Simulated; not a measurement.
# TaBi: one candidate of a structure search, part 2 of 2

The task: take a trial cell of TaBi to zero force and stress.

DFT PBE, scalar-relativistic, plane waves, PAW. The steps go on from the part before.

### 4 Relaxation on the finer mesh

The end of the coarse run is made exact in the group found at a tolerance of 0.06 Å and reduced to its primitive cell.

Contents of input.yaml:

```yaml
crystal:
  lattice:
    - [3.6792964388, 0.0, 0.0]
    - [-1.8396482194, 3.186364184, 0.0]
    - [0.0, 0.0, 3.9330358155]
  atoms:
    - { symbol: Ta, position: [0.6666666667, 0.3333333333, 0.5] }
    - { symbol: Bi, position: [0.3333333333, 0.6666666667, 0.0] }
basis:
  ecutwfc: 420
kpoints:
  mp_grid: { grid: [18, 18, 14] }
hamiltonian:
  xc: pbe
scf:
  occupations: { method: gaussian, width: 0.1 }
output:
  forces: true
  stress: true
  eigenvalues: true
  write_density: true
  write_potential: true
  elf: true
  volumetric_format: npy
relax:
  adjacent_minimum: "off"
  f_tol: 0.01
  max_steps: 80
  cell: { stress_tol: 0.05 }
```

Run with:

```bash
$ dft run input.yaml --threads 1 --pin off --max-ram 2560MiB --backend cpu --events-out ev --progress --plain --runs-dir out
```

What it wrote (excerpt; [...] marks lines left out):

```text
Warning: RAYON_NUM_THREADS=1 ignored (pool sized by the plan → 1); use --threads N
[...]
Pseudopotentials: kind: paw
Pseudopotential: Ta, paw, valence charge 13, recommended cutoff 420 eV (normal), Ta.paw
Pseudopotential: Bi, paw, valence charge 15, recommended cutoff 420 eV (normal), Bi.paw
Functional definition: PBE
[...]
Crystal: 2 atoms, lattice volume = 46.109 Å³
Basis set: ecut = 420 eV, 889 PW (Γ), exchange–correlation on 50×50×54 points (8 copies of the dense FFT grid, shifted against one another)
Bands: 18, of which v1, the nominal top of the filled ones, is band 14 counted from 1 (13 counted from 0)
Symmetry: 12 space group operations
Space group: P-6m2 (ITA 187), of the structure as read, at distance tolerance 3.6e-5 Å
k-points: 296 of 4536 (time reversal used)
[...]
--- Stress (GPa, compression-positive) ---
        0.043674       0.000000      -0.000000
        0.000000       0.043674      -0.000000
       -0.000000      -0.000000       0.047768
  P = ⅓ Tr σ = 0.0450 GPa (0.450 kbar)
--- Band table (eV; the first three rows and the last of 296) ---
  k-point 0: bands = ["-52.8022", "-19.3801", "-19.2143", "-19.2143", "-7.0084", "-6.9689", "-6.9689", "-6.9629", "-6.9629", "2.4233", "13.3286", "14.3378", "14.3378", "14.7190", "16.6168", "16.6168", "18.7199", "20.5499"]
[...]
--- Relaxed structure (3 steps of the walk, 3 accepted, 1 SCFs on fresh bases) ---
  F+E_penalty+E_count = -22327.64179167 eV   max|allowed force component| = 1.850e-17 eV/Å   (the final SCF, on the basis selected at the relaxed cell)
  cell:  # Å, volume = 46.0653 Å³
    - [3.673427232230935, 0.0, 0.0]
    - [-1.8367136161154676, 3.181281302065548, 0.0]
    - [0.0, 0.0, 3.9418508739654716]
  atoms:
    - { symbol: Ta, position: [0.6666666666666666, 0.3333333333333333, 0.49999999999999994] }
    - { symbol: Bi, position: [0.3333333333333333, 0.6666666666666666, 0.0] }
```

Run time: 3.4 min. Hardware: 1 thread of Arm Neoverse N1, shared host; peak memory 0.56 GiB.

The steps of the relaxation:

| step | energy from step 1 (eV/cell) | largest force component (eV/Å) | pressure (GPa) | volume (Å³) |
| --- | --- | --- | --- | --- |
| 1 | 0.0000 | 0.0000 | 0.02 | 46.11 |
| 2 | -0.0001 | 0.0000 | -0.05 | 46.10 |
| 3 | -0.0001 | 0.0000 | 0.05 | 46.07 |
| 4 | -0.0001 | 0.0000 | 0.05 | 46.07 |

Step 1 is the start. Step 4 repeats the geometry before it on a plane-wave basis chosen anew for that cell, so its energy need not be comparable with the rows above.

|  | before | after | change |
| --- | --- | --- | --- |
| a (Å) | 3.679 | 3.673 | -0.2 % |
| b (Å) | 3.679 | 3.673 | -0.2 % |
| c (Å) | 3.933 | 3.942 | +0.2 % |
| volume (Å³/atom) | 23.05 | 23.03 | -0.1 % |
| shortest distance (Å) | 2.895 | 2.895 | 0.0 % |
| space group (0.01 Å) | P-6m2 | P-6m2 | same |

Forces and stress were held to the start's 12 operations: a distortion of lower symmetry was not tested.

Density in a lattice plane of the grid's cell (edges 3.67 and 3.94 Å, at 0.333 of the third edge), which holds Ta.

Ten even steps from '0' (0.15 e/Å³) to '9' (4.49 e/Å³):
```
0000000000000000000000
0000000000000000000000
0000000000000000000000
0000000000000000000000
0000000000000001000000
0000000000011233221000
0000000000124677653100
0000000000247999985310
0000000001368998997410
0000000001479977897420
0000000001368998997410
0000000000247999985310
0000000000124677653100
0000000000011233221000
0000000000000001000000
0000000000000000000000
0000000000000000000000
0000000000000000000000
0000000000000000000000
0000000000000000000000
```
Columns run along the first of these edges and rows up along the second, over one cell in 22 and 20 even steps from the bottom left corner. Atoms in the plane (fractional): Ta at (0.67, 0.50).

ELF in the same plane.

Ten even steps from '0' (0.03) to '9' (0.73):
```
5555555555554444444555
5555555555544333334555
5555555555433221223455
5555555554321111112345
5555555543222233222234
4555555432235677754222
2455554322468999997522
2345543223689987899742
2345543224798622589852
1245543225897400279862
2345543224798622589852
2345543223689987899742
2455554322468999997522
4555555432235677754222
5555555543222233222234
5555555554321111112345
5555555555433221223455
5555555555544333334555
5555555555554444444555
5555555555554444445555
```
Columns run along the first of these edges and rows up along the second, over one cell in 22 and 20 even steps from the bottom left corner. Atoms in the plane (fractional): Ta at (0.67, 0.50).

Both are smooth fields of the valence electrons: close to the nuclei they are not physical.

Maxima of ELF outside the ion cores: 0.55 between the atoms, 2.1 Å from Ta; 0.50 on the Bi–Ta line, 1.3 Å from Bi.

### 5 A run with other settings

Contents of input.yaml:

```yaml
crystal:
  lattice:
    - [3.6734272322, 0.0, 0.0]
    - [-1.8367136161, 3.1812813021, 0.0]
    - [0.0, 0.0, 3.941850874]
  atoms:
    - { symbol: Ta, position: [0.6666666667, 0.3333333333, 0.5] }
    - { symbol: Bi, position: [0.3333333333, 0.6666666667, 0.0] }
basis:
  ecutwfc: 420
kpoints:
  mp_grid: { grid: [18, 18, 14] }
hamiltonian:
  xc: pbe
scf:
  occupations: { method: gaussian, width: 0.1 }
  max_iter: 5
output:
  forces: true
  eigenvalues: true
  stress: true
```

Run with:

```bash
$ dft run input.yaml --threads 1 --pin off --max-ram 2560MiB --backend cpu --events-out ev --progress --plain --runs-dir out
```

What it wrote (excerpt; [...] marks lines left out):

```text
Warning: RAYON_NUM_THREADS=1 ignored (pool sized by the plan → 1); use --threads N
[...]
[... 4 set-up lines as earlier in the session ...]
[...]
Crystal: 2 atoms, lattice volume = 46.065 Å³
Basis set: ecut = 420 eV, 889 PW (Γ), exchange–correlation on 50×50×54 points (8 copies of the dense FFT grid, shifted against one another)
Bands: 18, of which v1, the nominal top of the filled ones, is band 14 counted from 1 (13 counted from 0)
[... 2 set-up lines as earlier in the session ...]
k-points: 296 of 4536 (time reversal used)
[...]
SCF iter   1: F=—  HF=-22327.645015 eV  |F-HF|=—  |Δ(HF+E_count)|=         —  Δρ=5.82e-3  dr2=2.36e-2  ethr=1.77e-3  ⟨swp⟩=5.3  Hψ=26469  notcnv=0
[...]
SCF iter   5: F=-22327.641792 eV  HF=-22327.641792 eV  |F-HF|=3.84e-9  |Δ(HF+E_count)|=   1.67e-5  Δρ=1.49e-5  dr2=7.58e-8  ethr=3.57e-10  ⟨swp⟩=6.8  Hψ=26561  notcnv=0
[...]
SCF converged after 5 iterations
Free energy (F): -22327.641792 eV
[...]
E sigma→0 (E₀):  -22327.641011 eV
Entropy (-TS):   -0.001561 eV (-0.781 meV/atom)
Fermi energy:    15.767546 eV
[...]
--- Forces (eV/Å), atoms counted from 1 ---
  atom   1  Ta     0.00000000    -0.00000000     0.00000000
  atom   2  Bi     0.00000000    -0.00000000     0.00000000
[...]
--- Stress (GPa, compression-positive) ---
        0.044275      -0.000000      -0.000000
       -0.000000       0.044275      -0.000000
       -0.000000      -0.000000       0.047779
  P = ⅓ Tr σ = 0.0454 GPa (0.454 kbar)
--- Band table (eV; the first three rows and the last of 296) ---
  k-point 0: bands = ["-52.8020", "-19.3800", "-19.2141", "-19.2141", "-7.0081", "-6.9687", "-6.9687", "-6.9627", "-6.9627", "2.4233", "13.3287", "14.3379", "14.3379", "14.7190", "16.6168", "16.6168", "18.7199", "20.5499"]
[...]
```

Run time: 48 s. Hardware: 1 thread of Arm Neoverse N1, shared host; peak memory 0.51 GiB.

### 6 A look at that input

The run converged and reported no error. Convergence says nothing about whether the input makes sense.

In the input, scf.max_iter is 5. The risk: too low a cap on iterations. No harm here: the energy lies within 1 meV an atom of the sound run's.

The way back: delete scf.max_iter (the default then holds).

```tsv
run	ending	energy change	pressure (GPa)	gap (eV)	force (eV/Å)	cycles	time
step 4	converged	0	0.0	0.00	0.00	-	3.4 min
altered	converged	0.0 meV/atom	0.0	0.00	0.00	5	48 s
```

Same state: the changed incidental keys leaves the energy within 0.5 meV/atom.

### 7 Results

What follows sums up all 2 parts. Changes of volume or cell count from the first structure of part 1.

| quantity | value |
| --- | --- |
| symmetry at the end (tolerance 0.05 Å) | space group P-6m2 (No. 187) |
| conventional cell | a = 3.673 Å, b = 3.673 Å, c = 3.942 Å, α = 90.00°, β = 90.00°, γ = 120.00° |
| volume | 23.03 Å³/atom |
| energy over the elements | +0.58 eV/atom |
| gap on the mesh | none (metal) |

The space group P-6m2 (No. 187) is kept, and the volume per atom shrinks by 11.1 % from the first guess. The formation energy is positive, so the separate elements lie lower. No finished test with a distortion of lower symmetry is shown, so the end may be a saddle point. The runs treat Bi, Ta without spin-orbit coupling.
